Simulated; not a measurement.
# ZrNbSe3: from a guess to a relaxed structure, part 2 of 3

Where does this trial cell of ZrNbSe3 go when cell and atoms are let free?

DFT PBE, scalar-relativistic, plane waves, PAW. Earlier steps stand in the parts before.

### 3 Rough relaxation on the coarse mesh

input.yaml reads:

```yaml
crystal:
  lattice:
    - [4.5542428, 0.0, 0.0]
    - [0.0, 4.5542428, 0.0]
    - [0.0, 0.0, 4.63060289]
  atoms:
    - { symbol: Zr, position: [0.0, 0.0, 0.018] }
    - { symbol: Nb, position: [0.5, 0.5, 0.5] }
    - { symbol: Se, position: [0.5, 0.5, 0.044] }
    - { symbol: Se, position: [0.5, 0.0, 0.54000002] }
    - { symbol: Se, position: [0.0, 0.5, 0.54000002] }
basis:
  ecutwfc: 420
kpoints:
  mp_grid: { grid: [4, 4, 4] }
hamiltonian:
  xc: pbe
scf:
  occupations: { method: gaussian, width: 0.1 }
  lower_state_search: "off"
output:
  forces: true
  stress: true
  eigenvalues: true
  populations: true
magnetization:
  spin_polarized: true
relax:
  adjacent_minimum: "off"
  f_tol: 0.04
  max_steps: 70
  cell: { stress_tol: 0.4 }
```

Launch:

```bash
$ dft run input.yaml --threads 1 --pin off --max-ram 2560MiB --backend cpu --events-out ev --progress --plain --runs-dir out
```

Log:

```text
Warning: RAYON_NUM_THREADS=1 ignored (pool sized by the plan → 1); use --threads N
Engine: dft, x86_64-unknown-linux-gnu
Pseudopotentials: kind: paw
Pseudopotential: Zr, paw, valence charge 12, recommended cutoff 420 eV (normal), Zr.paw
Pseudopotential: Nb, paw, valence charge 13, recommended cutoff 420 eV (normal), Nb.paw
Pseudopotential: Se, paw, valence charge 16, recommended cutoff 420 eV (normal), Se.paw
Functional definition: PBE
  parameter kappa = 0.804
  parameter beta = 0.06672455060314922
  exchange = pbe_x(kappa = kappa, mu = beta*pi^2/3)
  correlation = pbe_c(beta = beta)
Crystal: 5 atoms, lattice volume = 96.044 Å³
Basis set: ecut = 420 eV, 1871 PW (Γ), exchange–correlation on 64×64×64 points (8 copies of the dense FFT grid, shifted against one another)
Bands: 44, of which v1, the nominal top of the filled ones, is band 37 counted from 1 (36 counted from 0)
Symmetry: 8 space group operations
Space group: P4mm (ITA 99), of the structure as read, at distance tolerance 4.6e-5 Å
k-points: 18 of 64 (time reversal used)
Non-local potential: Zr, projectors of the file, l = 0: 3, l = 1: 2, l = 2: 2, l = 3: 2
Non-local potential: Nb, projectors of the file, l = 0: 3, l = 1: 2, l = 2: 2, l = 3: 1
Non-local potential: Se, projectors of the file, l = 0: 2, l = 1: 2, l = 2: 3, l = 3: 1
PAW form: soft (Blöchl's): semilocal exchange-correlation on the pseudo side does not see the compensation charge
PAW one-centre angular grid: Zr, 590 points (default); XC on 64 Gauss nodes
PAW one-centre angular grid: Nb, 590 points (default); XC on 64 Gauss nodes
PAW one-centre angular grid: Se, 590 points (default); XC on 64 Gauss nodes
Initial density: superposition of atomic densities (chi_scale 0.1, normalization cell, long waves kept (reshape's long-wave potential 0.00 eV rms))
Initial wavefunctions: pseudopotential atomic-orbital guess
Functional: x = pbe(κ = 0.804, μ = 0.2195149727645171), c = pbe(β = 0.06672455060314922)
SCF iter   1: F=—  HF=-25142.215730 eV  |F-HF|=—  |Δ(HF+E_count)|=         —  Δρ=3.76e-2 (↑3.76e-2 ↓3.76e-2)  dr2=1.10e1  dr2_m=0.00e0  M=0.000 μB ∫|m|=0.000 μB  β_m=0.30  ethr=3.10e-3  ⟨swp⟩=5.8  Hψ=2663  notcnv=0
preconditioner: auto → Kerker (q_TF=auto, 2.606 Å⁻¹)  [metal: Δε(μ)=0.043 eV  Ē_g=7.139 eV  σ=0.100 eV  W_gap=0.24  n_scr=26 (ndim 8)  ℏωp=19.7 eV  f_vac=0.000  D(μ)=7.39/eV (n_scr^D=80)]
spin=Collinear: Kerker preconditioning applied to the charge; magnetization (m = ρ↑ − ρ↓) channel mixes plain (no charge-response kernel on spin).
SCF iter   2: F=—  HF=-25140.986341 eV  |F-HF|=—  |Δ(HF+E_count)|=    1.23e0  Δρ=1.87e-2 (↑1.87e-2 ↓1.87e-2)  dr2=1.70e0  dr2_m=0.00e0  M=0.000 μB ∫|m|=0.000 μB  β_m=0.37  ethr=3.10e-3  ⟨swp⟩=2.0  Hψ=1063  notcnv=0  defer=25
SCF iter   3: F=—  HF=-25137.285261 eV  |F-HF|=—  |Δ(HF+E_count)|=    3.70e0  Δρ=4.90e-2 (↑4.90e-2 ↓3.37e-2)  dr2=2.41e0  dr2_m=1.29e0  M=5.075 μB ∫|m|=5.110 μB  ethr=2.33e-3  ⟨swp⟩=2.2  Hψ=994  notcnv=0  defer=20
Mixer restart at iter 3: flushing history
SCF iter   4: F=—  HF=-25140.308387 eV  |F-HF|=—  |Δ(HF+E_count)|=         —  Δρ=2.18e-2 (↑2.02e-2 ↓2.18e-2)  dr2=9.05e-1  dr2_m=2.39e-1  M=2.683 μB ∫|m|=2.766 μB  β_m=0.37  ethr=2.33e-3  ⟨swp⟩=3.6  Hψ=2689  notcnv=0  defer=17
SCF iter   5: F=—  HF=-25140.315052 eV  |F-HF|=—  |Δ(HF+E_count)|=   6.66e-3  Δρ=1.67e-2 (↑1.40e-2 ↓1.67e-2)  dr2=2.02e-1  dr2_m=1.57e-1  M=2.287 μB ∫|m|=2.421 μB  β_m=0.64  ethr=1.24e-3  ⟨swp⟩=2.2  Hψ=2047  notcnv=0  defer=53
SCF iter   6: F=—  HF=-25140.427736 eV  |F-HF|=—  |Δ(HF+E_count)|=   1.13e-1  Δρ=6.83e-3 (↑6.70e-3 ↓6.83e-3)  dr2=3.33e-2  dr2_m=2.95e-2  M=1.877 μB ∫|m|=2.090 μB  β_m=0.82  ethr=2.77e-4  ⟨swp⟩=2.2  Hψ=2128  notcnv=0  defer=53
SCF iter   7: F=—  HF=-25140.475158 eV  |F-HF|=—  |Δ(HF+E_count)|=   4.74e-2  Δρ=3.63e-3 (↑3.63e-3 ↓3.31e-3)  dr2=2.20e-2  dr2_m=9.06e-3  M=1.368 μB ∫|m|=1.619 μB  β_m=0.91  ethr=4.55e-5  ⟨swp⟩=2.0  Hψ=2703  notcnv=0  defer=53
SCF iter   8: F=—  HF=-25140.492573 eV  |F-HF|=—  |Δ(HF+E_count)|=   1.74e-2  Δρ=2.46e-3 (↑2.46e-3 ↓1.90e-3)  dr2=4.29e-3  dr2_m=3.89e-3  M=1.127 μB ∫|m|=1.359 μB  β_m=0.95  ethr=3.02e-5  ⟨swp⟩=2.0  Hψ=1933  notcnv=0  defer=53
SCF iter   9: F=—  HF=-25140.504828 eV  |F-HF|=—  |Δ(HF+E_count)|=   1.23e-2  Δρ=9.14e-4 (↑9.14e-4 ↓6.47e-4)  dr2=6.51e-4  dr2_m=4.10e-4  M=0.787 μB ∫|m|=0.958 μB  β_m=0.98  ethr=5.88e-6  ⟨swp⟩=2.0  Hψ=3049  notcnv=0  defer=48
SCF iter  10: F=—  HF=-25140.505406 eV  |F-HF|=—  |Δ(HF+E_count)|=   5.77e-4  Δρ=5.87e-4 (↑5.87e-4 ↓3.67e-4)  dr2=1.76e-4  dr2_m=1.90e-4  M=0.782 μB ∫|m|=0.938 μB  β_m=0.99  ethr=8.92e-7  ⟨swp⟩=2.0  Hψ=2606  notcnv=0  defer=44
SCF iter  11: F=—  HF=-25140.506002 eV  |F-HF|=—  |Δ(HF+E_count)|=   5.96e-4  Δρ=3.11e-4 (↑3.11e-4 ↓2.49e-4)  dr2=2.71e-5  dr2_m=6.54e-5  M=0.744 μB ∫|m|=0.885 μB  β_m=0.99  ethr=2.41e-7  ⟨swp⟩=2.0  Hψ=2846  notcnv=0  defer=44
SCF iter  12: F=—  HF=-25140.506246 eV  |F-HF|=—  |Δ(HF+E_count)|=   2.44e-4  Δρ=1.60e-4 (↑1.59e-4 ↓1.60e-4)  dr2=3.88e-6  dr2_m=2.10e-5  M=0.709 μB ∫|m|=0.839 μB  β_m=1.00  ethr=3.71e-8  ⟨swp⟩=2.1  Hψ=2870  notcnv=0  defer=44
SCF iter  13: F=—  HF=-25140.506341 eV  |F-HF|=—  |Δ(HF+E_count)|=   9.50e-5  Δρ=9.91e-5 (↑9.91e-5 ↓4.10e-5)  dr2=3.82e-5  dr2_m=2.32e-6  M=0.687 μB ∫|m|=0.807 μB  β_m=1.00  ethr=5.31e-9  ⟨swp⟩=3.1  Hψ=3315  notcnv=0  defer=44
SCF iter  14: F=—  HF=-25140.506344 eV  |F-HF|=—  |Δ(HF+E_count)|=   3.36e-6  Δρ=3.38e-5 (↑2.92e-5 ↓3.38e-5)  dr2=2.53e-6  dr2_m=5.68e-7  M=0.680 μB ∫|m|=0.797 μB  β_m=1.00  ethr=5.31e-9  ⟨swp⟩=2.1  Hψ=2845  notcnv=0  defer=44
SCF iter  15: F=—  HF=-25140.506346 eV  |F-HF|=—  |Δ(HF+E_count)|=   1.59e-6  Δρ=1.16e-5 (↑1.16e-5 ↓8.17e-6)  dr2=5.41e-7  dr2_m=3.06e-8  M=0.681 μB ∫|m|=0.798 μB  β_m=0.99  ethr=3.47e-9  ⟨swp⟩=2.0  Hψ=2669  notcnv=0  defer=44
iter 16 did not close the SCF: its close was put off for a magnetic moment that had not settled (scf_convergence_deferred on its scf_iter line)
SCF iter  16: F=-25140.506346 eV  HF=-25140.506346 eV  |F-HF|=1.23e-8  |Δ(HF+E_count)|=   4.85e-8  Δρ=3.47e-6 (↑3.47e-6 ↓2.50e-6)  dr2=2.76e-8  dr2_m=3.88e-9  M=0.681 μB ∫|m|=0.798 μB  β_m=1.00  ethr=1.37e-10  ⟨swp⟩=6.1  Hψ=6705  notcnv=0
iter 17 did not close the SCF: its close was put off for a magnetic moment that had not settled (scf_convergence_deferred on its scf_iter line)
SCF iter  17: F=-25140.506346 eV  HF=-25140.506346 eV  |F-HF|=9.95e-9  |Δ(HF+E_count)|=   1.89e-8  Δρ=1.28e-6 (↑1.28e-6 ↓1.01e-6)  dr2=4.29e-9  dr2_m=5.04e-10  M=0.681 μB ∫|m|=0.798 μB  β_m=0.85  ethr=3.78e-11  ⟨swp⟩=2.0  Hψ=5171  notcnv=0
SCF iter  18: F=-25140.506346 eV  HF=-25140.506346 eV  |F-HF|=3.64e-10  |Δ(HF+E_count)|=   2.15e-9  Δρ=5.57e-7 (↑5.57e-7 ↓3.91e-7)  dr2=4.78e-10  dr2_m=1.01e-10  M=0.681 μB ∫|m|=0.798 μB  ethr=5.88e-12  ⟨swp⟩=1.4  Hψ=4677  notcnv=0
SCF 1 converged in 18 iterations: F = -25140.506346 eV  dr2 = 4.78e-10
relax step   1: F+E_penalty+E_count = -25140.50634572 eV  Δ(F+E_penalty+E_count) = +0.000e0 eV  max|allowed force component| = 7.271e0 eV/Å  Δτ_max = 0.0000 Å  P = +36.922 GPa  Ω = 96.044 Å³  (18 SCF iters, dr2 threshold 1.00e-7 eV, accepted)
[... from here on, the SCF cycles and remarks between the steps are left out ...]
relax step   2: F+E_penalty+E_count = -25143.06413632 eV  Δ(F+E_penalty+E_count) = -2.558e0 eV  max|allowed force component| = 6.299e-1 eV/Å  Δτ_max = 0.1404 Å  P = +11.212 GPa  Ω = 110.282 Å³  energy of the carried Pulay correction = -2.197e-3 eV  (14 SCF iters, dr2 threshold 5.00e-7 eV, accepted)
relax step   3: F+E_penalty+E_count = -25143.70390014 eV  Δ(F+E_penalty+E_count) = -6.398e-1 eV  max|allowed force component| = 1.322e0 eV/Å  Δτ_max = 0.1810 Å  P = +4.215 GPa  Ω = 119.178 Å³  energy of the carried Pulay correction = -3.424e-3 eV  (16 SCF iters, dr2 threshold 5.00e-7 eV, accepted)
relax step   4: F+E_penalty+E_count = -25144.18921452 eV  Δ(F+E_penalty+E_count) = -4.853e-1 eV  max|allowed force component| = 1.644e0 eV/Å  Δτ_max = 0.1960 Å  P = +1.964 GPa  Ω = 123.218 Å³  energy of the carried Pulay correction = -3.948e-3 eV  (12 SCF iters, dr2 threshold 5.00e-7 eV, accepted)
relax step   5: F+E_penalty+E_count = -25144.67734018 eV  Δ(F+E_penalty+E_count) = -4.881e-1 eV  max|allowed force component| = 1.597e0 eV/Å  Δτ_max = 0.1957 Å  P = +0.897 GPa  Ω = 125.870 Å³  energy of the carried Pulay correction = -4.283e-3 eV  (15 SCF iters, dr2 threshold 5.00e-7 eV, accepted)
relax step   6: F+E_penalty+E_count = -25145.01428254 eV  Δ(F+E_penalty+E_count) = -3.369e-1 eV  max|allowed force component| = 7.186e-1 eV/Å  Δτ_max = 0.1956 Å  P = +1.850 GPa  Ω = 127.336 Å³  energy of the carried Pulay correction = -4.464e-3 eV  (12 SCF iters, dr2 threshold 5.00e-7 eV, accepted)
relax step   7: F+E_penalty+E_count = -25145.21829378 eV  Δ(F+E_penalty+E_count) = -2.040e-1 eV  max|allowed force component| = 4.263e-1 eV/Å  Δτ_max = 0.2000 Å  P = -0.740 GPa  Ω = 133.209 Å³  energy of the carried Pulay correction = -5.168e-3 eV  (14 SCF iters, dr2 threshold 5.00e-7 eV, accepted)
relax step   8: F+E_penalty+E_count = -25145.38170770 eV  Δ(F+E_penalty+E_count) = -1.634e-1 eV  max|allowed force component| = 1.012e0 eV/Å  Δτ_max = 0.1989 Å  P = -0.312 GPa  Ω = 132.328 Å³  energy of the carried Pulay correction = -5.064e-3 eV  (14 SCF iters, dr2 threshold 5.00e-7 eV, accepted)
relax step   9: F+E_penalty+E_count = -25145.49577265 eV  Δ(F+E_penalty+E_count) = -1.141e-1 eV  max|allowed force component| = 1.323e0 eV/Å  Δτ_max = 0.1626 Å  P = -2.142 GPa  Ω = 135.489 Å³  energy of the carried Pulay correction = -5.432e-3 eV  (14 SCF iters, dr2 threshold 5.00e-7 eV, accepted)
relax step  10: F+E_penalty+E_count = -25145.61956885 eV  Δ(F+E_penalty+E_count) = -1.238e-1 eV  max|allowed force component| = 9.910e-1 eV/Å  Δτ_max = 0.1938 Å  P = -2.690 GPa  Ω = 136.706 Å³  energy of the carried Pulay correction = -5.571e-3 eV  (14 SCF iters, dr2 threshold 5.00e-7 eV, accepted)
relax step  11: F+E_penalty+E_count = -25145.74250588 eV  Δ(F+E_penalty+E_count) = -1.229e-1 eV  max|allowed force component| = 7.259e-1 eV/Å  Δτ_max = 0.0697 Å  P = -1.314 GPa  Ω = 135.254 Å³  energy of the carried Pulay correction = -5.405e-3 eV  (15 SCF iters, dr2 threshold 5.00e-7 eV, accepted)
relax step  12: F+E_penalty+E_count = -25145.90262010 eV  Δ(F+E_penalty+E_count) = -1.601e-1 eV  max|allowed force component| = 1.220e0 eV/Å  Δτ_max = 0.1170 Å  P = +1.312 GPa  Ω = 132.542 Å³  energy of the carried Pulay correction = -5.090e-3 eV  (16 SCF iters, dr2 threshold 5.00e-7 eV, accepted)
relax step  13: F+E_penalty+E_count = -25146.03082234 eV  Δ(F+E_penalty+E_count) = -1.282e-1 eV  max|allowed force component| = 3.628e-1 eV/Å  Δτ_max = 0.1948 Å  P = +0.832 GPa  Ω = 128.114 Å³  energy of the carried Pulay correction = -4.559e-3 eV  (20 SCF iters, dr2 threshold 5.00e-7 eV, accepted)
relax step  14: F+E_penalty+E_count = -25146.09349526 eV  Δ(F+E_penalty+E_count) = -6.267e-2 eV  max|allowed force component| = 2.390e-1 eV/Å  Δτ_max = 0.0596 Å  P = -0.357 GPa  Ω = 133.207 Å³  energy of the carried Pulay correction = -5.168e-3 eV  (12 SCF iters, dr2 threshold 5.00e-7 eV, accepted)
relax step  15: F+E_penalty+E_count = -25146.05898813 eV  Δ(F+E_penalty+E_count) = +3.451e-2 eV  max|allowed force component| = 9.824e-1 eV/Å  Δτ_max = 0.0457 Å  P = +0.642 GPa  Ω = 132.232 Å³  energy of the carried Pulay correction = -5.053e-3 eV  (12 SCF iters, dr2 threshold 5.00e-7 eV, rejected (line search))
relax step  16: F+E_penalty+E_count = -25146.09563425 eV  Δ(F+E_penalty+E_count) = -2.139e-3 eV  max|allowed force component| = 4.823e-2 eV/Å  Δτ_max = 0.0113 Å  P = +0.040 GPa  Ω = 132.825 Å³  energy of the carried Pulay correction = -5.123e-3 eV  (11 SCF iters, accepted)
relax step  17: F+E_penalty+E_count = -25146.09570445 eV  Δ(F+E_penalty+E_count) = -7.020e-5 eV  max|allowed force component| = 2.527e-2 eV/Å  Δτ_max = 0.0086 Å  P = +0.103 GPa  Ω = 132.567 Å³  energy of the carried Pulay correction = -5.093e-3 eV  (8 SCF iters, dr2 threshold 1.45e-7 eV, accepted)
relax step  18: F+E_penalty+E_count = -25146.19715835 eV  Δ(F+E_penalty+E_count) = -1.015e-1 eV  max|allowed force component| = 3.895e-2 eV/Å  Δτ_max = 0.0000 Å  P = +1.164 GPa  Ω = 132.567 Å³  stress off target by 2.63e0 GPa  SCF on the basis re-selected at this cell (its energy is not comparable with the rows above)  (10 SCF iters)
relax step  19: F+E_penalty+E_count = -25146.25019059 eV  Δ(F+E_penalty+E_count) = -5.303e-2 eV  max|allowed force component| = 8.491e-2 eV/Å  Δτ_max = 0.0303 Å  P = +0.414 GPa  Ω = 135.961 Å³  energy of the carried Pulay correction = -3.347e-4 eV  (10 SCF iters, dr2 threshold 5.00e-7 eV, accepted)
relax step  20: F+E_penalty+E_count = -25146.29767309 eV  Δ(F+E_penalty+E_count) = -4.748e-2 eV  max|allowed force component| = 1.853e-1 eV/Å  Δτ_max = 0.0618 Å  P = +0.511 GPa  Ω = 139.259 Å³  energy of the carried Pulay correction = -6.905e-4 eV  (11 SCF iters, dr2 threshold 5.00e-7 eV, accepted)
relax step  21: F+E_penalty+E_count = -25146.31905163 eV  Δ(F+E_penalty+E_count) = -2.138e-2 eV  max|allowed force component| = 8.025e-2 eV/Å  Δτ_max = 0.0437 Å  P = +0.101 GPa  Ω = 143.654 Å³  energy of the carried Pulay correction = -1.205e-3 eV  (9 SCF iters, dr2 threshold 5.00e-7 eV, accepted)
relax step  22: F+E_penalty+E_count = -25146.32459207 eV  Δ(F+E_penalty+E_count) = -5.540e-3 eV  max|allowed force component| = 2.787e-2 eV/Å  Δτ_max = 0.0389 Å  P = +0.126 GPa  Ω = 146.618 Å³  energy of the carried Pulay correction = -1.581e-3 eV  (9 SCF iters, dr2 threshold 4.02e-7 eV, accepted)
relax step  23: F+E_penalty+E_count = -25146.32521919 eV  Δ(F+E_penalty+E_count) = -6.271e-4 eV  max|allowed force component| = 1.221e-2 eV/Å  Δτ_max = 0.0154 Å  P = +0.027 GPa  Ω = 148.339 Å³  energy of the carried Pulay correction = -1.810e-3 eV  (10 SCF iters, accepted)
relax step  24: F+E_penalty+E_count = -25146.32880977 eV  Δ(F+E_penalty+E_count) = -3.591e-3 eV  max|allowed force component| = 1.165e-2 eV/Å  Δτ_max = 0.0000 Å  P = +0.052 GPa  Ω = 148.339 Å³  stress off target by 1.40e-1 GPa  SCF on the basis re-selected at this cell (its energy is not comparable with the rows above)  (9 SCF iters)
basis re-selected at this cell: Δ(F+E_penalty+E_count) = -3.591e-3 eV, ΔP = +0.025 GPa vs the last step (what re-selecting the basis moved, of the pressure what is left beyond the Pulay correction that the steps carried, after the strain that the cell walked since its last selection, with what the two solves' SCF thresholds leave and, on support functions, any second-order correction that the steps lacked; it is no measure of the basis error at this ecutwfc). The dense FFT grid was sized anew with the basis: this SCF ran on 32×32×45 points, the steps before it on 32×32×40, so part of this shift can come from that change (see relax.cell in the input reference). This SCF's stress stands 1.40e-1 GPa from its target on what of the cell is left free (relax.cell.stress_tol is 4.00e-1 GPa) and its largest allowed force component is 1.16e-2 eV/Å (relax.f_tol is 4.00e-2 eV/Å): within both
SCF converged after 9 iterations
Magnetization: 0.0000 μB (36.5000 up, 36.5000 down)
Absolute magnetization: 0.0000 μB (∫|ρ↑−ρ↓|, with the PAW one-centre terms)
Spin contamination: 0.0000 ħ² per cell (⟨S²⟩ above its minimum at these occupations)
Per-site moments (μB) at R_I (Å): [(4.706463652041504e-8, 1.1233260391869326), (5.624543434554537e-8, 0.9638432501494859), (-1.011786392985769e-8, 0.9638432501494859), (-3.381760723231991e-9, 1.0744512229435301), (-3.381760923548333e-9, 1.0744512229435308)]
Free energy (F): -25146.328810 eV
Harris-Foulkes:  -25146.328810 eV  (|F-HF|=9.75e-10)
Internal energy: -25146.310594 eV  (E = F + TS)
E sigma→0 (E₀):  -25146.319702 eV
Entropy (-TS):   -0.018216 eV (-3.643 meV/atom)
Fermi energy:    8.201729 eV
--- Per-component energies (eV) ---
  E_band       = -1564.331845
  E_kinetic    = 1082.432596
  E_local      = -11589.466128  (includes V_loc(G=0)·N_el)
  E_nonlocal   = -1586.707503
  E_hartree    = 5378.634065
  E_xc         = -649.076783
  E_vxc        = -697.329688  (∫ρ·V_xc dr)
  E_paw        = -11761.223905  (= ΣΔE_a)
  E_vpaw       = 469.473698  (= ΣTr[D̂ρ^β])
  E_aug_tail   = -0.001747  (compensation charges beyond the density's cutoff)
  E_ewald      = -6020.901190
  E_smearing   = -0.018216  (= −TS)
  E_closure    = -0.000000  (closes the sum)
  Σ components = -25146.328810   (vs F -25146.328810, Δ=0.00e0)
--- Forces (eV/Å), atoms counted from 1 ---
  atom   1  Zr     0.00000000     0.00000000     0.01164498
  atom   2  Nb    -0.00000000    -0.00000000     0.00671639
  atom   3  Se    -0.00000000    -0.00000000     0.00024433
  atom   4  Se     0.00000000    -0.00000000    -0.00931044
  atom   5  Se    -0.00000000     0.00000000    -0.00931044
  max |Σ_I F_I| component: 1.52e-5 eV/Å
--- Stress (GPa, compression-positive) ---
        0.007935      -0.000000       0.000000
       -0.000000       0.007935       0.000000
        0.000000       0.000000       0.140032
  P = ⅓ Tr σ = 0.0520 GPa (0.520 kbar)
--- Band table (eV; the first three rows and the last of 36) ---
  k-point 0 ↑: bands = ["-47.3270", "-41.8078", "-40.0286", "-40.0282", "-40.0209", "-40.0196", "-40.0196", "-40.0149", "-40.0141", "-40.0141", "-40.0123", "-40.0104", "-39.7649", "-39.7646", "-39.7057", "-39.7057", "-39.7008", "-23.6712", "-23.3712", "-23.3712", "-20.0288", "-19.7498", "-19.7498", "-6.3048", "-4.9111", "-4.6223", "2.7720", "2.7720", "2.9328", "4.5286", "5.0375", "5.5487", "5.5487", "5.9644", "6.1316", "6.1316", "8.2497", "9.4747", "9.8214", "10.2568", "10.2568", "10.7878", "10.8254", "10.8254"]
[... 3 lines left out ...]
--- Relaxed structure (22 steps of the walk, 21 accepted, 2 SCFs on fresh bases) ---
  F+E_penalty+E_count = -25146.32880977 eV   max|allowed force component| = 1.165e-2 eV/Å   (the final SCF, on the basis selected at the relaxed cell)
  cell:  # Å, volume = 148.3389 Å³
    - [4.697124713883175, -4.7882120465884726e-34, -8.738486985023964e-33]
    - [-4.7882120465884726e-34, 4.697124713883174, 0.0]
    - [-8.885003471286016e-33, 0.0, 6.723429503040717]
  atoms:
    - { symbol: Zr, position: [1.3024918716921914e-33, 1.6472184286297693e-83, -0.24410316197418241] }
    - { symbol: Nb, position: [0.5, 0.4999999999999999, 0.7184134329426017] }
    - { symbol: Se, position: [0.5, 0.4999999999999999, 0.06594287402253705] }
    - { symbol: Se, position: [0.5, 1.0622301733016644e-67, 0.550873447504522] }
    - { symbol: Se, position: [-5.26494279304149e-34, 0.4999999999999999, 0.550873447504522] }
--- Löwdin populations: 5 sites ---
  site symbol       q [e]    m [muB]
     0     Zr     11.3676     0.0000
     1     Nb     12.8010     0.0000
     2     Se     16.2696    -0.0000
     3     Se     16.1554    -0.0000
     4     Se     16.1554    -0.0000
  spilling = 0.003438 (of n_electrons = 73.000000)
```

Wall time 4.6 min (1 thread of Intel Xeon 6975P-C (Granite Rapids), shared host); peak memory 0.56 GiB.

Step by step:

```csv
step,E - E(step 1) (eV/cell),largest force component (eV/Å),pressure (GPa),volume (Å³)
1,0.0000,7.2707,36.92,96.04
2,-2.5578,0.6299,11.21,110.28
3,-3.1976,1.3215,4.22,119.18
4,-3.6829,1.6439,1.96,123.22
5,-4.1710,1.5974,0.90,125.87
6,-4.5079,0.7186,1.85,127.34
7,-4.7119,0.4263,-0.74,133.21
8,-4.8754,1.0117,-0.31,132.33
9,-4.9894,1.3232,-2.14,135.49
10,-5.1132,0.9910,-2.69,136.71
11,-5.2362,0.7259,-1.31,135.25
12,-5.3963,1.2197,1.31,132.54
13,-5.5245,0.3628,0.83,128.11
14,-5.5871,0.2390,-0.36,133.21
15,-5.5526,0.9824,0.64,132.23
16,-5.5893,0.0482,0.04,132.83
17,-5.5894,0.0253,0.10,132.57
18,-5.6908,0.0389,1.16,132.57
19,-5.7438,0.0849,0.41,135.96
20,-5.7913,0.1853,0.51,139.26
21,-5.8127,0.0802,0.10,143.65
22,-5.8182,0.0279,0.13,146.62
23,-5.8189,0.0122,0.03,148.34
24,-5.8225,0.0116,0.05,148.34
```

Step 1 is the start. Steps 18, 24 each repeat the geometry before them on a plane-wave basis chosen anew, so the energy can jump there without any move. Step 15 was tried and not accepted.

|  | before | after | change |
| --- | --- | --- | --- |
| a (Å) | 4.554 | 4.697 | +3.1 % |
| b (Å) | 4.554 | 4.697 | +3.1 % |
| c (Å) | 4.631 | 6.723 | +45.2 % |
| volume (Å³/atom) | 19.21 | 29.67 | +54.4 % |
| shortest distance (Å) | 2.112 | 2.337 | +10.7 % |
| space group (0.01 Å) | P4mm | P4mm | same |

The end holds layers, chains or molecules that no bond joins, and this functional has no dispersion term, so the space between them comes out too large.

The run keeps the 8 symmetry operations of the start, so it could not have lowered the symmetry.

Per atom:

| atom | Löwdin electrons |
| --- | --- |
| Zr1 | 11.37 |
| Nb2 | 12.80 |
| Se3 | 16.27 |
| Se4 | 16.16 |
| Se5 | 16.16 |

The Löwdin counts miss 0.25 of the 73 electrons, which the atomic orbitals do not span, so they are no charges.

(Part 2 of 3 ends here.)
